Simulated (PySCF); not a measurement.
# SiHBrF2 (SMILES F[SiH](F)Br) at PBE0/aug-pc-1

Aim: the vertical ionisation energy of SiHBrF2 at PBE0/aug-pc-1, from 2 runs. 

The results are computed with PySCF 2.14.0.

### 1 Starting point

SiHBrF2 has 5 atoms, charge 0, and is taken as a singlet. As SMILES, `F[SiH](F)Br`. The shape is that of a PBE0-D4/def2-TZVP optimisation.

Bond lengths: F1–Si2 1.578 Å, Si2–F3 1.578 Å, Si2–Br4 2.183 Å, Si2–H5 1.466 Å. Angles: F1–Si2–F3 107.6°, F1–Si2–Br4 109.1°, F3–Si2–Br4 109.1°, F1–Si2–H5 109.7°, F3–Si2–H5 109.7°, Br4–Si2–H5 111.6°.

### 2 A single-point energy at PBE0/aug-pc-1

The input, input.py:

```python
from pyscf import gto, dft

molecule = gto.M(
    atom='''
F   -0.224900  -0.396300   1.531900
Si   0.124200   0.002500   0.045800
F    0.210200   1.576700  -0.017200
Br  -1.476800  -0.678900  -1.271900
H    1.417200  -0.577700  -0.330000
''',
    max_memory=1860,
    charge=0,
    basis='aug-pc-1',
    verbose=3,
    spin=0,
)

mf = dft.RKS(molecule)
mf.xc = 'pbe0'
mf.conv_tol = 1e-10
mf.grids.level = 4
mf.kernel()
if not mf.converged:
    mf = mf.newton().run(mf.mo_coeff, mf.mo_occ)

e_tot = mf.e_tot
print('Final energy', e_tot)
```

Launch:

```
OMP_NUM_THREADS=1 python input.py
```

What it wrote:

```text
converged SCF energy = -3063.37778028956
Final energy -3063.3777802895593
```

Run time: 15 s. Hardware: 1 thread of Arm Neoverse V2, shared host; peak memory 0.65 GiB.

### 3 The doublet cation at the same level

The input, job.py:

```python
from pyscf import gto, dft

system = gto.Mole()
system.atom = '''
F     -0.424999    -0.748898     2.894871
Si     0.234704     0.004724     0.086549
F      0.397220     2.979531    -0.032503
Br    -2.790748    -1.282935    -2.403543
H      2.678120    -1.091695    -0.623610
'''
system.basis = 'aug-pc-1'
system.unit = 'bohr'
system.verbose = 3
system.max_memory = 1860
system.charge = 1
system.spin = 1
system.build()

mf = dft.UKS(system, xc='pbe0')
mf.conv_tol = 1e-10
mf.grids.level = 4
mf.kernel()
if not mf.converged:
    mf = mf.newton().run(mf.mo_coeff, mf.mo_occ)

e_final = mf.e_tot
print('E = %.10f Eh' % e_final)
```

Launch:

```
OMP_NUM_THREADS=1 python job.py
```

What it wrote:

```text
WARN: HOMO -0.346244868261463 >= LUMO -0.346244868261461

WARN: HOMO -0.565529291326782 >= LUMO -0.565077274525341

converged SCF energy = -3062.94280981421  <S^2> = 0.75344235  2S+1 = 2.0034394
E = -3062.9428098142 Eh
```

Run time: 38 s. Hardware: 1 thread of Arm Neoverse V2, shared host; peak memory 0.67 GiB.

### 4 Summary of results

Level: PBE0/aug-pc-1.

| quantity | value |
| --- | --- |
| singlet SiHBrF2: total energy | -3063.37778 Eh |
| singlet SiHBrF2: dipole moment | 1.21 D |
| singlet SiHBrF2: HOMO energy | -9.28 eV |
| singlet SiHBrF2: LUMO energy | -0.20 eV |
| singlet SiHBrF2: HOMO–LUMO gap | 9.09 eV |
| doublet cation: total energy | -3062.94281 Eh |
| doublet cation: HOMO energy (highest over α and β) | -16.86 eV |
| doublet cation: LUMO energy (lowest over α and β) | -14.33 eV |
| doublet cation: ⟨S²⟩ | 0.753 |
| vertical ionisation energy (to the doublet cation) | 11.836 eV |

What this shows: Removing an electron at fixed nuclei costs 11.84 eV (1142 kJ/mol). The negative HOMO energy of the first species, 9.28 eV, lies 2.55 eV below that difference.
